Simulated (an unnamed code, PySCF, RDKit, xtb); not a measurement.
# CH2BF3: a search for the lowest isomer, part 2 of 2

Only the formula CH2BF3 is given. Aim: find the structure of lowest free energy at 298.15 K, then its properties.

xtb, the unnamed code and PySCF; isolated molecules. Earlier steps stand in the parts before.

## Step 13: Density, orbitals and dipole (PBE0/def2-TZVPD)

input.yaml

```yaml
crystal:
  periodic: [false, false, false]
  atoms:
    - {symbol: C, position_ang: [-0.711757, 0.790788, 0.174358]}
    - {symbol: B, position_ang: [-2.082274, 0.103243, 0.530833]}
    - {symbol: F, position_ang: [-0.399045, 1.830483, 1.026118]}
    - {symbol: F, position_ang: [-2.836095, 0.492179, 1.535932]}
    - {symbol: F, position_ang: [-2.507255, -0.911432, -0.204154]}
    - {symbol: H, position_ang: [0.097548, 0.034446, 0.198306]}
    - {symbol: H, position_ang: [-0.746135, 1.162493, -0.868849]}
basis:
  gaussian:
    orbitals: def2-TZVPD
output:
  forces: true
  orbitals: {seedname: orbitals}
hamiltonian:
  xc: {name: PBE0}
```

Command:

```sh
dft run input.yaml --threads 1 --pin off --max-ram 2610MiB --events-out events.jsonl --progress --plain --runs-dir runs
```

The program printed, shortened:

```text
Warning: RAYON_NUM_THREADS=1 ignored (pool sized by the plan → 1); use --threads N
Functional definition: PBE0
  name "PBE0"
[...]
1032 factors; their error is unknown
[...]
mean field -9893.98969262 eV, -363.5974148167 hartree, gradient 5.4e-5 eV, S^2 0.000000; 0 other end points of the search recorded, 0 dependent functions left out
[...]
reference -9893.98973620 eV, -363.5974164182 hartree; 20, 20 occupied and 192, 192 virtual orbitals, 1032 factors
Total energy: -9893.98973620 eV, -363.5974164182 hartree
Atom 0 at    -0.711757     0.790788     0.174358 Å, force     0.034474    -0.231101    -0.271475 eV/Å
Atom 1 at    -2.082274     0.103243     0.530833 Å, force    -0.088937    -0.030938     0.037524 eV/Å
Atom 2 at    -0.399045     1.830483     1.026118 Å, force     0.037079    -0.067489    -0.100838 eV/Å
Atom 3 at    -2.836095     0.492179     1.535932 Å, force     0.094321    -0.038019    -0.114263 eV/Å
Atom 4 at    -2.507255    -0.911432    -0.204154 Å, force     0.062054     0.115331     0.072502 eV/Å
Atom 5 at     0.097548     0.034446     0.198306 Å, force    -0.185475     0.281093     0.041760 eV/Å
Atom 6 at    -0.746135     1.162493    -0.868849 Å, force     0.046483    -0.028877     0.334791 eV/Å
Dipole moment:     0.160230    -0.142597    -0.277358 e Å
```

It took 15 s on 1 thread of Intel Xeon at 2.50GHz (Skylake/Cascade Lake), shared host.

## Step 14: Frequencies after a tight-binding relaxation (GFN2-xTB)

start.xyz

```xyz
7
c144a
C     -0.711757     0.790788     0.174358
B     -2.082274     0.103243     0.530833
F     -0.399045     1.830483     1.026118
F     -2.836095     0.492179     1.535932
F     -2.507255    -0.911432    -0.204154
H      0.097548     0.034446     0.198306
H     -0.746135     1.162493    -0.868849
```

Command:

```sh
xtb start.xyz --gfn 2 --ohess tight
```

The program printed, shortened:

```text
* xtb version 6.7.1
[...]
          :  # basis functions                  22          :
[...]
          :  # electrons                        30          :
[...]
          :  Hamiltonian                  GFN2-xTB          :
[...]
          :  net charge                          0          :
          :  unpaired electrons                  0          :
[...]
   *** convergence criteria satisfied after 11 iterations ***
[...]
   *** GEOMETRY OPTIMIZATION CONVERGED AFTER 6 ITERATIONS ***
[...]
   *** convergence criteria satisfied after 3 iterations ***
[...]
         ::                     SUMMARY                     ::
         :::::::::::::::::::::::::::::::::::::::::::::::::::::
         :: total energy             -18.675417958062 Eh    ::
         :: gradient norm              0.000083492862 Eh/a0 ::
         :: HOMO-LUMO gap              5.505946642708 eV    ::
         ::.................................................::
         :: SCC energy               -18.759311075156 Eh    ::
         :: -> isotropic ES            0.064565690429 Eh    ::
         :: -> anisotropic ES          0.000399095173 Eh    ::
         :: -> anisotropic XC         -0.008846940911 Eh    ::
         :: -> dispersion             -0.002295658478 Eh    ::
         :: repulsion energy           0.083893117094 Eh    ::
         :: add. restraining           0.000000000000 Eh    ::
         :: total charge               0.000000000000 e     ::
         :::::::::::::::::::::::::::::::::::::::::::::::::::::
[...]
        15        2.0000           -0.4604975             -12.5308 (HOMO)
        16                         -0.2581576              -7.0248 (LUMO)
[...]
     #   Z          covCN         q      C6AA      α(0)
     1   6 C        3.527     0.012    21.615     6.839
     2   5 B        2.342     0.521    20.594     8.695
     3   9 F        0.783    -0.243    11.691     4.039
     4   9 F        0.723    -0.218    11.436     3.994
     5   9 F        0.723    -0.246    11.729     4.044
     6   1 H        0.924     0.087     1.907     2.159
     7   1 H        0.924     0.087     1.907     2.159
[...]
          | TOTAL ENERGY              -18.675417958062 Eh   |
          | TOTAL ENTHALPY            -18.631749826614 Eh   |
          | TOTAL FREE ENERGY         -18.667343083988 Eh   |
          | GRADIENT NORM               0.000083509292 Eh/α |
[...]
```

## Step 15: Electronic excitations (TD-CAM-B3LYP/def2-SVPD)

An in-house driver calls PySCF's response routines at TD-CAM-B3LYP/def2-SVPD; it has no typed input.

The program printed:

```text
coarse grid: 6672 points
cycle   1  E = -363.3098968267  dE =  5.053e-01  |g| = 7.181e-01  |ddm| = 3.224e+00
cycle   2  E = -363.2699115312  dE =  3.999e-02  |g| = 9.305e-01  |ddm| = 1.222e+00
cycle   3  E = -363.4034484975  dE = -1.335e-01  |g| = 3.896e-02  |ddm| = 5.870e-01
cycle   4  E = -363.4037055885  dE = -2.571e-04  |g| = 1.592e-02  |ddm| = 6.366e-02
cycle   5  E = -363.4037408064  dE = -3.522e-05  |g| = 9.245e-03  |ddm| = 1.832e-02
cycle   6  E = -363.4037541599  dE = -1.335e-05  |g| = 8.250e-04  |ddm| = 6.421e-03
cycle   7  E = -363.4037543342  dE = -1.743e-07  |g| = 3.007e-04  |ddm| = 1.673e-03
final grid: 67976 points
cycle   8  E = -363.4481239804  dE = -3.391e-05  |g| = 3.684e-03  |ddm| = 3.831e-02
cycle   9  E = -363.4481236474  dE =  3.331e-07  |g| = 4.173e-03  |ddm| = 6.702e-03
cycle  10  E = -363.4481264958  dE = -2.848e-06  |g| = 3.836e-04  |ddm| = 2.817e-03
cycle  11  E = -363.4481265182  dE = -2.242e-08  |g| = 1.556e-04  |ddm| = 4.970e-04
cycle  12  E = -363.4481265231  dE = -4.879e-09  |g| = 2.564e-05  |ddm| = 1.559e-04
cycle  13  E = -363.4481265232  dE = -9.993e-11  |g| = 1.066e-05  |ddm| = 2.625e-05
converged SCF energy = -363.4481265232

Static polarisability (au): isotropic 28.119, principal 24.571 29.697 30.090

Singlet excitations
state   eV       nm        f      main configurations
  1   8.1960    151.3   0.01968   H->L+1 0.96
  2   8.7431    141.8   0.01976   H->L 0.76, H->L+2 0.19
  3   9.2698    133.8   0.08032   H-1->L+1 0.95
  4   9.2774    133.6   0.01926   H-1->L 0.63, H-1->L+2 0.31
  5   9.4424    131.3   0.00912   H->L+2 0.54, H->L 0.18, H->L+3 0.17
  6   9.9860    124.2   0.02032   H-1->L+2 0.41, H-1->L 0.27, H-1->L+3 0.23
  7  10.1953    121.6   0.00000   H-2->L+1 0.93
  8  10.5342    117.7   0.02042   H->L+3 0.74, H->L+2 0.17

Triplet excitations (Tamm-Dancoff, eV): 7.4004 8.3987 8.6988
```

The roots found:

| excited state | energy (eV) | strength |
| --- | --- | --- |
| 1 | 8.196 | 0.0197 |
| 2 | 8.743 | 0.0198 |
| 3 | 9.270 | 0.0803 |
| 4 | 9.277 | 0.0193 |
| 5 | 9.442 | 0.0091 |
| 6 | 9.986 | 0.0203 |
| 7 | 10.195 | 0.0000 |
| 8 | 10.534 | 0.0204 |

## Step 16: NMR shieldings (GIAO PBE0/pcSseg-1)

An in-house driver calls PySCF's response routines at GIAO PBE0/pcSseg-1; it has no typed input.

The program printed:

```text
coarse grid: 6672 points
cycle   1  E = -363.2875595486  dE =  4.855e-01  |g| = 7.069e-01  |ddm| = 2.174e+00
cycle   2  E = -363.2093123142  dE =  7.825e-02  |g| = 1.039e+00  |ddm| = 8.061e-01
cycle   3  E = -363.3652239676  dE = -1.559e-01  |g| = 4.149e-02  |ddm| = 4.778e-01
cycle   4  E = -363.3654902799  dE = -2.663e-04  |g| = 2.207e-02  |ddm| = 3.680e-02
cycle   5  E = -363.3655840972  dE = -9.382e-05  |g| = 5.854e-03  |ddm| = 1.387e-02
cycle   6  E = -363.3655881779  dE = -4.081e-06  |g| = 2.276e-03  |ddm| = 3.374e-03
final grid: 67976 points
cycle   7  E = -363.4083675016  dE = -4.603e-05  |g| = 6.500e-03  |ddm| = 1.339e-02
cycle   8  E = -363.4083620620  dE =  5.440e-06  |g| = 8.956e-03  |ddm| = 7.065e-03
cycle   9  E = -363.4083742278  dE = -1.217e-05  |g| = 6.356e-04  |ddm| = 4.108e-03
cycle  10  E = -363.4083742881  dE = -6.031e-08  |g| = 2.135e-04  |ddm| = 4.830e-04
cycle  11  E = -363.4083742949  dE = -6.795e-09  |g| = 6.838e-05  |ddm| = 1.186e-04
cycle  12  E = -363.4083742956  dE = -6.722e-10  |g| = 1.527e-05  |ddm| = 3.826e-05
converged SCF energy = -363.4083742956

GIAO shielding tensors (ppm)
atom      isotropic    diamagn.    paramagn.     s11        s22        s33       span
  0 C      113.308     249.563    -136.255     76.778     81.866    181.279    104.501
  1 B       71.849     193.575    -121.725     46.909     83.488     85.151     38.242
  2 F      471.936     470.121       1.815    437.166    475.142    503.501     66.334
  3 F      238.388     464.531    -226.142     43.709    283.438    388.019    344.310
  4 F      252.163     468.156    -215.993     77.513    294.158    384.818    307.305
  5 H       26.781      30.982      -4.201     23.187     26.125     31.032      7.845
  6 H       26.781      29.113      -2.332     23.187     26.125     31.031      7.844
```

Isotropic shieldings, averaged over atoms that the bond graph makes equivalent (absolute, not shifts):

| atoms | shielding (ppm) |
| --- | --- |
| C1 | 113.3 |
| B2 | 71.8 |
| F3 | 471.9 |
| F4, F5 | 245.3 |
| H6, H7 | 26.78 |

## Step 17: The cation at the same geometry (PBE0/def2-TZVPD)

Edit input.yaml of step 13 so:

```diff
@@ -11,8 +11,5 @@
 basis:
-  gaussian:
-    orbitals: def2-TZVPD
-output:
-  forces: true
-  orbitals: {seedname: orbitals}
-hamiltonian:
-  xc: {name: PBE0}
+  gaussian: {orbitals: def2-TZVPD}
+total_charge: 1
+magnetization: {spin_polarized: true, initial_magnetization: 1}
+hamiltonian: {xc: {name: PBE0}}
```

Command:

```sh
dft run input.yaml --threads 1 --pin off --max-ram 2610MiB --events-out events.jsonl --progress --plain --runs-dir runs
```

The program printed:

```text
Warning: RAYON_NUM_THREADS=1 ignored (pool sized by the plan → 1); use --threads N
Functional definition: PBE0
  name "PBE0"
  parameter a = 0.25
  parameter kappa = 0.804
  parameter beta = 0.06672455060314922
  exchange = (1 - a)*pbe_x(kappa = kappa, mu = beta*pi^2/3) + a*exact_x
  correlation = pbe_c(beta = beta)
1032 factors; their error is unknown
mean field evaluation 1: about -9874.6539 eV, gradient 5.0e1 eV
mean field evaluation 2: about -9863.1107 eV, gradient 8.0e1 eV
mean field evaluation 4: about -9881.4990 eV, gradient 5.5e0 eV
mean field evaluation 8: about -9881.5915 eV, gradient 1.2e-1 eV
mean field evaluation 16: about -9881.6083 eV, gradient 3.6e-3 eV
mean field evaluation 32: about -9881.0529 eV, gradient 6.8e0 eV
mean field -9881.60834308 eV, -363.1424086134 hartree, gradient 1.4e-5 eV, S^2 0.753488; 2 other end points of the search recorded, 0 dependent functions left out
reference -9881.60838034 eV, -363.1424099828 hartree; 20, 19 occupied and 192, 193 virtual orbitals, 1032 factors
Total energy: -9881.60838034 eV, -363.1424099828 hartree
```

Run time: 32 s. Hardware: 1 thread of Intel Xeon at 2.50GHz (Skylake/Cascade Lake), shared host; peak memory 0.52 GiB.

Difference from the parent: 12.38 eV.

## Step 18: The anion at the same geometry (PBE0/def2-TZVPD)

Edit input.yaml of step 17 so:

```diff
@@ -11,5 +11,11 @@
 basis:
-  gaussian: {orbitals: def2-TZVPD}
-total_charge: 1
-magnetization: {spin_polarized: true, initial_magnetization: 1}
-hamiltonian: {xc: {name: PBE0}}
+  gaussian:
+    orbitals: def2-TZVPD
+total_charge: -1
+magnetization:
+  spin_polarized: true
+  initial_magnetization: 1
+hamiltonian:
+  xc: {name: PBE0}
+scf:
+  lower_state_search: off
```

Command:

```sh
dft run input.yaml --threads 1 --pin off --max-ram 2610MiB --events-out events.jsonl --progress --plain --runs-dir runs
```

The program printed, shortened:

```text
Warning: RAYON_NUM_THREADS=1 ignored (pool sized by the plan → 1); use --threads N
Functional definition: PBE0
  name "PBE0"
[...]
1032 factors; their error is unknown
[...]
a density is far from that of the atoms, so the factors are made again for it
1429 factors; integrals over basis functions are off by at most 1.1e-3 eV
mean field -9893.26641831 eV, -363.5708349760 hartree, gradient 2.5e-6 eV, S^2 0.750104; 0 other end points of the search recorded, 0 dependent functions left out
reference -9893.26644954 eV, -363.5708361236 hartree; 21, 20 occupied and 191, 192 virtual orbitals, 1429 factors
Total energy: -9893.26644954 eV, -363.5708361236 hartree
Checks for a lower state left out: stability, starts, cluster_reference, orbital_swaps, neighbouring_geometries, increment
```

It took 29 s on 1 thread of Intel Xeon at 2.50GHz (Skylake/Cascade Lake), shared host.

Parent less the species with the added electron: -0.72 eV. The extra electron isn't bound at this geometry, so the number measures the basis, not the molecule.

## Step 19: The triplet at the same geometry (PBE0/def2-TZVPD)

Edit input.yaml of step 18 so:

```diff
@@ -1 +1,4 @@
+basis:
+  gaussian:
+    orbitals: def2-TZVPD
 crystal:
@@ -10,12 +13,6 @@
     - {symbol: H, position_ang: [-0.746135, 1.162493, -0.868849]}
-basis:
-  gaussian:
-    orbitals: def2-TZVPD
-total_charge: -1
 magnetization:
   spin_polarized: true
-  initial_magnetization: 1
+  initial_magnetization: 2
 hamiltonian:
-  xc: {name: PBE0}
-scf:
-  lower_state_search: off
+  xc: pbe0
```

Command:

```sh
dft run input.yaml --threads 1 --pin off --max-ram 2610MiB --events-out events.jsonl --progress --plain --runs-dir runs
```

The program printed:

```text
Warning: RAYON_NUM_THREADS=1 ignored (pool sized by the plan → 1); use --threads N
Functional definition: PBE0
  name "PBE0"
  parameter a = 0.25
  parameter kappa = 0.804
  parameter beta = 0.06672455060314922
  exchange = (1 - a)*pbe_x(kappa = kappa, mu = beta*pi^2/3) + a*exact_x
  correlation = pbe_c(beta = beta)
1032 factors; their error is unknown
mean field evaluation 1: about -9882.5567 eV, gradient 3.3e1 eV
mean field evaluation 2: about -9870.6162 eV, gradient 6.4e1 eV
mean field evaluation 4: about -9886.5617 eV, gradient 3.2e0 eV
mean field evaluation 8: about -9886.6243 eV, gradient 1.2e-1 eV
mean field evaluation 16: about -9886.6443 eV, gradient 2.9e-3 eV
mean field evaluation 32: about -9886.0872 eV, gradient 5.1e0 eV
mean field -9886.64428837 eV, -363.3274761893 hartree, gradient 1.5e-5 eV, S^2 2.004950; 6 other end points of the search recorded, 0 dependent functions left out
reference -9886.64433547 eV, -363.3274779205 hartree; 21, 19 occupied and 191, 193 virtual orbitals, 1032 factors
Total energy: -9886.64433547 eV, -363.3274779205 hartree
```

Run time: 40 s. Hardware: 1 thread of Intel Xeon at 2.50GHz (Skylake/Cascade Lake), shared host; peak memory 0.52 GiB.

It lies 7.35 eV above the singlet.

## Step 20: Stability of the closed-shell solution (PBE0/def2-SVP)

Edit start.xyz of step 14 so:

```diff
@@ -1,3 +1,3 @@
 7
-c144a
+
 C     -0.711757     0.790788     0.174358
```

input.py

```python
from pyscf import gto, dft

mol = gto.Mole()
mol.atom = 'start.xyz'
mol.verbose = 3
mol.spin = 0
mol.basis = 'def2-svp'
mol.max_memory = 1860
mol.build()

ks = dft.RKS(mol, xc='pbe0')
ks = ks.density_fit(auxbasis='def2-universal-jkfit')
ks.max_cycle = 100
ks.grids.level = 3
ks.kernel()
if not ks.converged:
    ks = ks.newton().run(ks.mo_coeff, ks.mo_occ)

energy = ks.e_tot
print(f'total energy: {energy:.8f} hartree')
mo_i, mo_e, stable_i, stable_e = ks.stability(internal=True, external=True, return_status=True)
print('stable: internal', stable_i, 'external', stable_e)
```

Command:

```sh
OMP_NUM_THREADS=1 python input.py
```

The program printed:

```text
converged SCF energy = -363.157020166963
total energy: -363.15702017 hartree
<class 'pyscf.df.df_jk.DFRKS'> wavefunction is stable in the internal stability analysis
<class 'pyscf.df.df_jk.DFRKS'> wavefunction is stable in the real -> complex stability analysis
<class 'pyscf.df.df_jk.DFRKS'> wavefunction is stable in the RHF/RKS -> UHF/UKS stability analysis
stable: internal True external True
```

## Step 21: Summary of results

This closing draws on all 2 parts.

| quantity | value |
| --- | --- |
| lowest structure found | FCB(F)F, singlet, Cs |
| next finalist | FBC(F)F, singlet, 51.2 kcal/mol higher in G |
| share at equilibrium, among the finalists | 100.0 % |
| funnel | 14 starts, 9 minima at GFN2-xTB, 6 screening runs, 3 relaxed, 2 ranked |
| harmonic wavenumbers, lowest and highest (B3LYP-D3(BJ)/def2-SVP) | 86 and 3045 cm⁻¹ |
| rotational constants, same geometry | 0.308, 0.1163, 0.08576 cm⁻¹ |
| dipole moment (PBE0/def2-TZVPD) | 1.68 D |
| HOMO energy (PBE0/def2-TZVPD) | -9.72 eV |
| LUMO energy (PBE0/def2-TZVPD) | -0.11 eV |
| HOMO–LUMO gap (PBE0/def2-TZVPD) | 9.60 eV |
| lowest excitation (TD-CAM-B3LYP/def2-SVPD) | 8.20 eV (f = 0.020) |
| strongest of the states computed, same level | 9.27 eV (f = 0.080) |
| lowest triplet excitation, same level, Tamm-Dancoff | 7.40 eV |
| vertical ionisation energy | 12.38 eV |
| vertical electron affinity | -0.72 eV (unbound: the value depends on the basis) |
| vertical triplet less singlet | +7.35 eV |

What this shows: The search ends on `FCB(F)F`. Among the finalists first place is clear (51.2 kcal/mol); structures outside the list aren't covered. GFN2-xTB, HF/STO-3G, r2SCAN-D4/def2-SVP, B3LYP-D3(BJ)/def2-SVP, HF/def2-SVP and MP2/def2-SVP already put its bonding pattern lowest among the structures in one piece. The search is not exhaustive (a finite list of starts, one conformer a finalist), so a lower isomer can't be ruled out. Patterns outside the rules of the enumeration were met only by chance.
